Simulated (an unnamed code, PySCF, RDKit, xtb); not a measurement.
# Isomers of Ga2N2H8, a sample narrowed down, part 2 of 2

A sample of isomers of Ga2N2H8 is drawn. Aim: find which of them has the lowest free energy at 298.15 K, then its properties. The sample is small against all isomers, and the most stable one of this formula need not be in it. One structure proposed beforehand is put among the starts (marked given), to see whether the search confirms or beats it.

xtb, the unnamed code and PySCF; isolated molecules. Earlier steps stand in the parts before.

### Step 10. c645a at MP2/def2-TZVPP

The input, input.yaml:

```yaml
crystal:
  periodic: [false, false, false]
  atoms:
    - {symbol: Ga, position_ang: [-0.378037, 0.000247, 1.423401]}
    - {symbol: Ga, position_ang: [0.376327, -0.005029, -1.423845]}
    - {symbol: "N", position_ang: [-1.251983, 0.479662, -0.332593]}
    - {symbol: "N", position_ang: [1.253987, -0.474030, 0.333114]}
    - {symbol: H, position_ang: [-2.080145, -0.073161, -0.550986]}
    - {symbol: H, position_ang: [-1.527835, 1.458179, -0.407500]}
    - {symbol: H, position_ang: [-1.028310, -1.311980, 1.991393]}
    - {symbol: H, position_ang: [-0.098538, 1.308905, 2.246066]}
    - {symbol: H, position_ang: [1.537865, -1.450062, 0.410138]}
    - {symbol: H, position_ang: [2.077594, 0.086063, 0.550288]}
    - {symbol: H, position_ang: [1.027686, 1.301030, -2.004727]}
    - {symbol: H, position_ang: [0.091390, -1.319813, -2.234750]}
basis:
  gaussian:
    orbitals: def2-TZVPP
total_charge: 0
correlation:
  method: mp2
  frozen_orbitals: {Ga: 9, H: 0, "N": 1}
```

Started as:

```sh
$ dft run input.yaml --threads 2 --pin off --max-ram 6090MiB --events-out events.jsonl --progress --plain --runs-dir runs
```

Output:

```text
Warning: RAYON_NUM_THREADS=2 ignored (pool sized by the plan → 2); use --threads N
Functional definition: HF
  name "HF"
  exchange = exact_x
  correlation = 0
1614 factors; integrals over basis functions are off by at most 1.1e-3 eV
mean field evaluation 1: about -107757.6597 eV, gradient 4.5e1 eV
mean field evaluation 2: about -107757.7774 eV, gradient 4.5e1 eV
mean field evaluation 4: about -107762.0981 eV, gradient 3.7e0 eV
mean field evaluation 8: about -107762.1536 eV, gradient 2.7e-1 eV
mean field -107762.15382478 eV, -3960.1861092493 hartree, gradient 3.4e-6 eV, S^2 0.000000; 0 other end points of the search recorded, 0 dependent functions left out
20 core orbitals not correlated: weight in the atoms' cores, before any rotation towards them, 1.000 or more for the frozen orbitals, at most 0.000 for the correlated occupied ones
reference -107762.15382478 eV, -3960.1861092493 hartree; 22, 22 occupied and 228, 228 virtual orbitals, 1614 factors
second order -25.31869617 eV of doubles, -0.00000000 eV of singles
Total energy: -107787.47252095 eV, -3961.1165541720 hartree
```

Run time: 11 s. Hardware: 2 threads of Arm Neoverse V2, shared host; peak memory 0.78 GiB.

### Step 11. c554d at CCSD(T)/def2-SVP

The input, input.yaml:

```yaml
crystal:
  periodic: [false, false, false]
  atoms:
    - symbol: Ga
      position_ang: [0.110370, 0.944517, 1.845061]
    - symbol: Ga
      position_ang: [0.433407, -0.473771, -0.489302]
    - symbol: "N"
      position_ang: [-0.318463, 2.717965, 1.616830]
    - symbol: N
      position_ang: [1.697798, 0.553814, 0.704165]
    - symbol: H
      position_ang: [-1.070190, 3.089325, 2.189624]
    - symbol: H
      position_ang: [-0.437494, 3.066079, 0.669857]
    - symbol: H
      position_ang: [0.085580, 0.193981, 3.208231]
    - symbol: H
      position_ang: [2.128739, 1.382893, 0.297944]
    - symbol: H
      position_ang: [2.434249, 0.005458, 1.144056]
    - symbol: H
      position_ang: [0.736042, -2.005422, -0.410724]
    - symbol: H
      position_ang: [-0.796547, -0.107959, 0.677632]
    - symbol: H
      position_ang: [0.133190, 0.381255, -1.765764]
basis:
  gaussian:
    orbitals: def2-SVP
correlation:
  method: ccsd_t
  frozen_orbitals: {Ga: 9, H: 0, "N": 1}
```

Started as:

```sh
$ dft run input.yaml --threads 2 --pin off --max-ram 6090MiB --events-out events.jsonl --progress --plain --runs-dir runs
```

Output, shortened:

```text
Warning: RAYON_NUM_THREADS=2 ignored (pool sized by the plan → 2); use --threads N
[... 2 set-up lines as earlier in the session ...]
[...]
1345 factors; integrals over basis functions are off by at most 1.2e-3 eV
[...]
mean field -107743.93678148 eV, -3959.5166452560 hartree, gradient 8.6e-7 eV, S^2 0.000000; 0 other end points of the search recorded, 0 dependent functions left out
20 core orbitals not correlated: weight in the atoms' cores, before any rotation towards them, 1.000 or more for the frozen orbitals, at most 0.000 for the correlated occupied ones
reference -107743.93678148 eV, -3959.5166452560 hartree; 22, 22 occupied and 90, 90 virtual orbitals, 1345 factors
second order -21.95314994 eV of doubles, -0.00000000 eV of singles
cycle   1  -21.65812507 eV  change    3.0e-1 eV  update   1.2e-1
[...]
cycle   9  -22.56152817 eV  change   -1.3e-5 eV  update   3.0e-5
perturbative correction -0.68152498 eV, -0.0250455811 hartree
Total energy: -107767.17983464 eV, -3960.3708117048 hartree
```

Wall time 38 s (2 threads of Arm Neoverse V2, shared host); peak memory 0.86 GiB.

### Step 12. Free energies and the winner

Energies in kcal/mol from c645a; G adds the thermal terms to the CCSD(T)/def2-SVP + MP2/def2-TZVPP - MP2/def2-SVP energy.

| label | SMILES | spin | PBE0-D4/def2-SVP | HF/def2-SVP | MP2/def2-SVP | CCSD(T)/def2-SVP + MP2/def2-TZVPP - MP2/def2-SVP | G | share at equilibrium | T1 |
| --- | --- | --- | --- | --- | --- | --- | --- | --- | --- |
| c645a | [NH2+]1[GaH2-][NH2+][GaH2-]1 | singlet | 0.0 | 0.0 | 0.0 | 0.0 | 0.0 | 100.0 % | 0.012 |
| c554d | [NH2][GaH]1[H][GaH2][NH2]1 ‡ | singlet | 23.4 | 25.4 | 25.4 | 21.1 | 17.3 | < 0.1 % | 0.012 |

‡ marks the bonded skeleton alone, with all bonds drawn single: no Lewis structure was assigned that passes a check against the bond lengths.

Lowest found: c645a, `[NH2+]1[GaH2-][NH2+][GaH2-]1`, a singlet. Bond lengths: Ga1–N3 2.019 Å, Ga2–N3 2.019 Å, Ga1–N4 2.019 Å, Ga2–N4 2.019 Å, N3–H5 1.019 Å, N3–H6 1.019 Å, Ga1–H7 1.571 Å, Ga1–H8 1.571 Å, N4–H9 1.019 Å, N4–H10 1.019 Å, Ga2–H11 1.571 Å, Ga2–H12 1.571 Å. Some angles: Ga1–N3–Ga2 93.7°, N3–Ga1–N4 86.3°, N3–Ga2–N4 86.3°, Ga1–N4–Ga2 93.7°, Ga1–N3–H5 114.2°, Ga1–N3–H6 114.1°, Ga2–N3–H5 114.2°, Ga2–N3–H6 114.1°, N3–Ga1–H7 109.5°, N3–Ga1–H8 109.6°.

```xyz
12

Ga   -0.3780    0.0002    1.4234
Ga    0.3763   -0.0050   -1.4238
N    -1.2520    0.4797   -0.3326
N     1.2540   -0.4740    0.3331
H    -2.0801   -0.0732   -0.5510
H    -1.5278    1.4582   -0.4075
H    -1.0283   -1.3120    1.9914
H    -0.0985    1.3089    2.2461
H     1.5379   -1.4501    0.4101
H     2.0776    0.0861    0.5503
H     1.0277    1.3010   -2.0047
H     0.0914   -1.3198   -2.2348
```

### Step 13. Density, orbitals and dipole (PBE0/def2-TZVPD)

The input, input.yaml:

```yaml
crystal:
  periodic: [false, false, false]
  atoms:
    - {symbol: Ga, position_ang: [-0.378037, 0.000247, 1.423401]}
    - {symbol: Ga, position_ang: [0.376327, -0.005029, -1.423845]}
    - {symbol: "N", position_ang: [-1.251983, 0.479662, -0.332593]}
    - {symbol: "N", position_ang: [1.253987, -0.474030, 0.333114]}
    - {symbol: H, position_ang: [-2.080145, -0.073161, -0.550986]}
    - {symbol: H, position_ang: [-1.527835, 1.458179, -0.407500]}
    - {symbol: H, position_ang: [-1.028310, -1.311980, 1.991393]}
    - {symbol: H, position_ang: [-0.098538, 1.308905, 2.246066]}
    - {symbol: H, position_ang: [1.537865, -1.450062, 0.410138]}
    - {symbol: H, position_ang: [2.077594, 0.086063, 0.550288]}
    - {symbol: H, position_ang: [1.027686, 1.301030, -2.004727]}
    - {symbol: H, position_ang: [0.091390, -1.319813, -2.234750]}
basis:
  gaussian: {orbitals: def2-TZVPD}
hamiltonian: {xc: {name: PBE0}}
output: {forces: true, orbitals: {seedname: orbitals}}
```

Started as:

```sh
$ dft run input.yaml --threads 2 --pin off --max-ram 6090MiB --events-out events.jsonl --progress --plain --runs-dir runs
```

Output, shortened:

```text
Warning: RAYON_NUM_THREADS=2 ignored (pool sized by the plan → 2); use --threads N
[... 2 set-up lines as earlier in the session ...]
[...]
1614 factors; their error is unknown
[...]
mean field -107852.70133645 eV, -3963.5136689278 hartree, gradient 2.0e-5 eV, S^2 0.000000; 0 other end points of the search recorded, 0 dependent functions left out
[...]
reference -107852.70138528 eV, -3963.5136707222 hartree; 42, 42 occupied and 212, 212 virtual orbitals, 1614 factors
Total energy: -107852.70138528 eV, -3963.5136707222 hartree
Atom 0 at    -0.378037     0.000247     1.423401 Å, force     0.004634     0.000831    -0.015995 eV/Å
Atom 1 at     0.376327    -0.005029    -1.423845 Å, force    -0.003914     0.000864     0.016181 eV/Å
Atom 2 at    -1.251983     0.479662    -0.332593 Å, force    -0.317257     0.121834    -0.084324 eV/Å
Atom 3 at     1.253987    -0.474030     0.333114 Å, force     0.317811    -0.119873     0.084456 eV/Å
Atom 4 at    -2.080145    -0.073161    -0.550986 Å, force     0.235490     0.143488     0.062126 eV/Å
Atom 5 at    -1.527835     1.458179    -0.407500 Å, force     0.086672    -0.268587     0.023480 eV/Å
Atom 6 at    -1.028310    -1.311980     1.991393 Å, force     0.000492     0.003755     0.003495 eV/Å
Atom 7 at    -0.098538     1.308905     2.246066 Å, force    -0.001843    -0.003381     0.002067 eV/Å
Atom 8 at     1.537865    -1.450062     0.410138 Å, force    -0.089299     0.267041    -0.024163 eV/Å
Atom 9 at     2.077594     0.086063     0.550288 Å, force    -0.234358    -0.146346    -0.061822 eV/Å
Atom 10 at     1.027686     1.301030    -2.004727 Å, force    -0.000585    -0.003386    -0.002699 eV/Å
Atom 11 at     0.091390    -1.319813    -2.234750 Å, force     0.002157     0.003760    -0.002802 eV/Å
Dipole moment:     0.001440     0.004074     0.000373 e Å
```

Run time: 16 s. Hardware: 2 threads of Arm Neoverse V2, shared host; peak memory 0.95 GiB.

### Step 14. Electronic excitations (TD-CAM-B3LYP/def2-SVPD)

An in-house driver calls PySCF's response routines at TD-CAM-B3LYP/def2-SVPD; it has no typed input.

Output:

```text
coarse grid: 44848 points
cycle   1  E = -3963.6483917722  dE = -9.861e-01  |g| = 7.342e-01  |ddm| = 5.007e+00
cycle   2  E = -3963.6307908514  dE =  1.760e-02  |g| = 8.433e-01  |ddm| = 1.766e+00
cycle   3  E = -3963.7242149424  dE = -9.342e-02  |g| = 4.167e-02  |ddm| = 9.905e-01
cycle   4  E = -3963.7245931246  dE = -3.782e-04  |g| = 2.657e-02  |ddm| = 1.340e-01
cycle   5  E = -3963.7247219185  dE = -1.288e-04  |g| = 4.385e-03  |ddm| = 3.261e-02
cycle   6  E = -3963.7247265504  dE = -4.632e-06  |g| = 8.683e-04  |ddm| = 8.798e-03
final grid: 91544 points
cycle   7  E = -3963.7246795170  dE = -1.189e-07  |g| = 8.350e-04  |ddm| = 3.760e-03
cycle   8  E = -3963.7246794823  dE =  3.469e-08  |g| = 1.010e-03  |ddm| = 2.438e-03
cycle   9  E = -3963.7246796559  dE = -1.736e-07  |g| = 5.285e-05  |ddm| = 1.111e-03
cycle  10  E = -3963.7246796567  dE = -7.449e-10  |g| = 1.601e-05  |ddm| = 1.191e-04
converged SCF energy = -3963.7246796567

Static polarisability (au): isotropic 76.294, principal 69.367 74.730 84.786

Singlet excitations
state   eV       nm        f      main configurations
  1   6.6823    185.5   0.00000   H->L+1 0.94
  2   7.0224    176.6   0.00000   H-1->L+1 0.86, H-2->L+4 0.12
  3   7.0615    175.6   0.03859   H->L 0.91
  4   7.0689    175.4   0.00000   H-2->L+1 0.84, H-1->L+4 0.13
  5   7.3660    168.3   0.00002   H-2->L 0.87
  6   7.3994    167.6   0.18564   H-1->L 0.91
  7   7.9929    155.1   0.00001   H-1->L+2 0.57, H-2->L+3 0.27
  8   8.0359    154.3   0.04724   H-2->L+2 0.58, H-1->L+3 0.28, H-1->L+5 0.09

Triplet excitations (Tamm-Dancoff, eV): 6.4139 6.6611 6.6853
```

The roots found:

| excited state | energy (eV) | strength |
| --- | --- | --- |
| 1 | 6.682 | 0.0000 |
| 2 | 7.022 | 0.0000 |
| 3 | 7.061 | 0.0386 |
| 4 | 7.069 | 0.0000 |
| 5 | 7.366 | 0.0000 |
| 6 | 7.399 | 0.1856 |
| 7 | 7.993 | 0.0000 |
| 8 | 8.036 | 0.0472 |

### Step 15. NMR shieldings (GIAO PBE0/pcSseg-1)

An in-house driver calls PySCF's response routines at GIAO PBE0/pcSseg-1; it has no typed input.

Output:

```text
coarse grid: 44848 points
cycle   1  E = -3962.9099195357  dE = -1.069e+00  |g| = 1.337e+00  |ddm| = 3.222e+00
cycle   2  E = -3962.8041337220  dE =  1.058e-01  |g| = 1.561e+00  |ddm| = 1.171e+00
cycle   3  E = -3963.0454525981  dE = -2.413e-01  |g| = 1.473e-01  |ddm| = 7.970e-01
cycle   4  E = -3963.0489442727  dE = -3.492e-03  |g| = 6.962e-02  |ddm| = 1.479e-01
cycle   5  E = -3963.0498254815  dE = -8.812e-04  |g| = 6.699e-03  |ddm| = 5.364e-02
cycle   6  E = -3963.0498344111  dE = -8.930e-06  |g| = 9.384e-04  |ddm| = 7.492e-03
final grid: 91544 points
cycle   7  E = -3963.0497902944  dE = -1.357e-07  |g| = 6.942e-04  |ddm| = 2.174e-03
cycle   8  E = -3963.0497903037  dE = -9.344e-09  |g| = 8.179e-04  |ddm| = 1.468e-03
cycle   9  E = -3963.0497904043  dE = -1.006e-07  |g| = 1.396e-04  |ddm| = 6.655e-04
cycle  10  E = -3963.0497904067  dE = -2.445e-09  |g| = 9.309e-06  |ddm| = 8.326e-05
cycle  11  E = -3963.0497904068  dE = -2.092e-11  |g| = 3.480e-06  |ddm| = 9.582e-06
converged SCF energy = -3963.0497904068

GIAO shielding tensors (ppm)
atom      isotropic    diamagn.    paramagn.     s11        s22        s33       span
  0 Ga    1476.550    2638.177   -1161.627   1419.456   1452.318   1557.876    138.419
  1 Ga    1476.552    2638.177   -1161.625   1419.460   1452.321   1557.875    138.415
  2 N      240.143     319.741     -79.599    219.864    244.705    255.859     35.995
  3 N      240.143     319.741     -79.599    219.863    244.706    255.859     35.996
  4 H       30.412      31.225      -0.813     24.821     24.902     41.512     16.691
  5 H       30.402      31.230      -0.828     24.825     24.901     41.478     16.654
  6 H       26.600      28.460      -1.859     21.026     21.498     37.276     16.249
  7 H       26.602      28.455      -1.853     21.015     21.499     37.290     16.275
  8 H       30.412      31.225      -0.813     24.821     24.902     41.512     16.690
  9 H       30.402      31.230      -0.828     24.825     24.901     41.479     16.654
 10 H       26.601      28.454      -1.853     21.015     21.499     37.290     16.275
 11 H       26.600      28.460      -1.859     21.027     21.499     37.276     16.250
```

Isotropic shieldings (absolute, not shifts):

| atoms | shielding (ppm) |
| --- | --- |
| Ga1 | 1476.5 |
| Ga2 | 1476.6 |
| N3 | 240.1 |
| N4 | 240.1 |
| H5 | 30.41 |
| H6 | 30.40 |
| H7 | 26.60 |
| H8 | 26.60 |
| H9 | 30.41 |
| H10 | 30.40 |
| H11 | 26.60 |
| H12 | 26.60 |

### Step 16. The cation at the same geometry (PBE0/def2-TZVPD)

Changes to input.yaml since step 13:

```diff
@@ -6,3 +6,3 @@
     - {symbol: "N", position_ang: [-1.251983, 0.479662, -0.332593]}
-    - {symbol: "N", position_ang: [1.253987, -0.474030, 0.333114]}
+    - {symbol: N, position_ang: [1.253987, -0.474030, 0.333114]}
     - {symbol: H, position_ang: [-2.080145, -0.073161, -0.550986]}
@@ -16,4 +16,9 @@
 basis:
-  gaussian: {orbitals: def2-TZVPD}
-hamiltonian: {xc: {name: PBE0}}
-output: {forces: true, orbitals: {seedname: orbitals}}
+  gaussian:
+    orbitals: def2-TZVPD
+total_charge: 1
+magnetization:
+  spin_polarized: true
+  initial_magnetization: 1
+hamiltonian:
+  xc: {name: PBE0}
```

Started as:

```sh
$ dft run input.yaml --threads 2 --pin off --max-ram 6090MiB --events-out events.jsonl --progress --plain --runs-dir runs
```

Output:

```text
Warning: RAYON_NUM_THREADS=2 ignored (pool sized by the plan → 2); use --threads N
[... 2 set-up lines as earlier in the session ...]
  parameter a = 0.25
  parameter kappa = 0.804
  parameter beta = 0.06672455060314922
  exchange = (1 - a)*pbe_x(kappa = kappa, mu = beta*pi^2/3) + a*exact_x
  correlation = pbe_c(beta = beta)
1614 factors; their error is unknown
mean field evaluation 1: about -107820.0952 eV, gradient 7.9e1 eV
mean field evaluation 2: about -107763.3819 eV, gradient 1.2e2 eV
mean field evaluation 4: about -107842.2936 eV, gradient 5.5e0 eV
mean field evaluation 8: about -107842.3688 eV, gradient 3.2e-1 eV
mean field evaluation 16: about -107842.7034 eV, gradient 2.8e-2 eV
mean field evaluation 32: about -107842.8877 eV, gradient 5.1e-1 eV
mean field -107843.03037566 eV, -3963.1582676742 hartree, gradient 2.4e-5 eV, S^2 0.760066; 6 other end points of the search recorded, 0 dependent functions left out
reference -107843.03041555 eV, -3963.1582691401 hartree; 42, 41 occupied and 212, 213 virtual orbitals, 1614 factors
Total energy: -107843.03041555 eV, -3963.1582691401 hartree
```

Run time: 77 s. Hardware: 2 threads of Arm Neoverse V2, shared host; peak memory 1.3 GiB.

Difference from the parent: 9.67 eV.

### Step 17. The anion at the same geometry (PBE0/def2-TZVPD)

Changes to input.yaml since step 16:

```diff
@@ -5,3 +5,3 @@
     - {symbol: Ga, position_ang: [0.376327, -0.005029, -1.423845]}
-    - {symbol: "N", position_ang: [-1.251983, 0.479662, -0.332593]}
+    - {symbol: N, position_ang: [-1.251983, 0.479662, -0.332593]}
     - {symbol: N, position_ang: [1.253987, -0.474030, 0.333114]}
@@ -16,9 +16,6 @@
 basis:
-  gaussian:
-    orbitals: def2-TZVPD
-total_charge: 1
-magnetization:
-  spin_polarized: true
-  initial_magnetization: 1
-hamiltonian:
-  xc: {name: PBE0}
+  gaussian: {orbitals: def2-TZVPD}
+scf: {lower_state_search: "off"}
+hamiltonian: {xc: pbe0}
+magnetization: {spin_polarized: true, initial_magnetization: 1}
+total_charge: -1
```

Started as:

```sh
$ dft run input.yaml --threads 2 --pin off --max-ram 6090MiB --events-out events.jsonl --progress --plain --runs-dir runs
```

Output, shortened:

```text
Warning: RAYON_NUM_THREADS=2 ignored (pool sized by the plan → 2); use --threads N
[... 2 set-up lines as earlier in the session ...]
[...]
1614 factors; their error is unknown
[...]
mean field -107851.95888223 eV, -3963.4863842386 hartree, gradient 5.2e-6 eV, S^2 0.751220; 0 other end points of the search recorded, 0 dependent functions left out
reference -107851.95892488 eV, -3963.4863858060 hartree; 43, 42 occupied and 211, 212 virtual orbitals, 1614 factors
Total energy: -107851.95892488 eV, -3963.4863858060 hartree
Checks for a lower state left out: stability, starts, cluster_reference, orbital_swaps, neighbouring_geometries, increment
```

Wall time 20 s (2 threads of Arm Neoverse V2, shared host); peak memory 1.1 GiB.

Parent less the species with the added electron: -0.74 eV. The extra electron isn't bound at this geometry, so the number measures the basis, not the molecule.

### Step 18. The triplet at the same geometry (PBE0/def2-TZVPD)

Changes to input.yaml since step 17:

```diff
@@ -1 +1,3 @@
+basis:
+  gaussian: {orbitals: def2-TZVPD}
 crystal:
@@ -15,7 +17,3 @@
     - {symbol: H, position_ang: [0.091390, -1.319813, -2.234750]}
-basis:
-  gaussian: {orbitals: def2-TZVPD}
-scf: {lower_state_search: "off"}
-hamiltonian: {xc: pbe0}
-magnetization: {spin_polarized: true, initial_magnetization: 1}
-total_charge: -1
+hamiltonian: {xc: {name: PBE0}}
+magnetization: {spin_polarized: true, initial_magnetization: 2}
```

Started as:

```sh
$ dft run input.yaml --threads 2 --pin off --max-ram 6090MiB --events-out events.jsonl --progress --plain --runs-dir runs
```

Output, shortened:

```text
Warning: RAYON_NUM_THREADS=2 ignored (pool sized by the plan → 2); use --threads N
[... 7 set-up lines as earlier in the session ...]
1614 factors; their error is unknown
mean field evaluation 1: about -107830.9097 eV, gradient 6.3e1 eV
mean field evaluation 2: about -107785.1357 eV, gradient 1.1e2 eV
mean field evaluation 4: about -107845.3028 eV, gradient 8.3e0 eV
mean field evaluation 8: about -107845.4581 eV, gradient 4.1e-1 eV
mean field evaluation 16: about -107845.4642 eV, gradient 4.7e-2 eV
mean field evaluation 32: about -107846.6310 eV, gradient 2.2e-5 eV
mean field evaluation 64: about -107846.2297 eV, gradient 2.4e0 eV
mean field -107846.63095363 eV, -3963.2905864741 hartree, gradient 6.0e-6 eV, S^2 2.005662; 9 other end points of the search recorded, 0 dependent functions left out
reference -107846.63100400 eV, -3963.2905883251 hartree; 43, 41 occupied and 211, 213 virtual orbitals, 1614 factors
Total energy: -107846.63100400 eV, -3963.2905883251 hartree
```

Wall time 2.3 min (2 threads of Arm Neoverse V2, shared host); peak memory 1.8 GiB.

It lies 6.07 eV above the singlet.

### Step 19. Outcome

This closing draws on all 2 parts.

| quantity | value |
| --- | --- |
| lowest structure found | [NH2+]1[GaH2-][NH2+][GaH2-]1, singlet |
| next finalist | [NH2][GaH]1[H][GaH2][NH2]1 ‡, singlet, 17.3 kcal/mol higher in G |
| share at equilibrium, among the finalists | 100.0 % |
| funnel | 30 starts, 17 minima at GFN2-xTB, 8 screening runs, 3 relaxed, 2 ranked |
| dipole moment (PBE0/def2-TZVPD) | 0.02 D |
| HOMO energy (PBE0/def2-TZVPD) | -7.86 eV |
| LUMO energy (PBE0/def2-TZVPD) | -0.40 eV |
| HOMO–LUMO gap (PBE0/def2-TZVPD) | 7.46 eV |
| lowest excitation (TD-CAM-B3LYP/def2-SVPD) | 6.68 eV (f = 0.000) |
| strongest of the states computed, same level | 7.40 eV (f = 0.186) |
| lowest triplet excitation, same level, Tamm-Dancoff | 6.41 eV |
| vertical ionisation energy | 9.67 eV |
| vertical electron affinity | -0.74 eV (unbound: the value depends on the basis) |
| vertical triplet less singlet | +6.07 eV |

The search ends on `[NH2+]1[GaH2-][NH2+][GaH2-]1`. The margin of 17.3 kcal/mol over the next finalist is beyond the usual error of the last level; it says nothing of structures that weren't ranked. PBE0-D4/def2-SVP, HF/def2-SVP and MP2/def2-SVP already put its bonding pattern lowest among the structures in one piece. 2 minima inside the window were never screened. The structure proposed beforehand is the winner. Lowest found is not proven lowest: the search is finite, and each finalist counts with one conformer. The lowest isomer need not be the one that is made and kept in a bottle, which depends on barriers.

‡ marks the bonded skeleton alone, with all bonds drawn single: no Lewis structure was assigned that passes a check against the bond lengths.
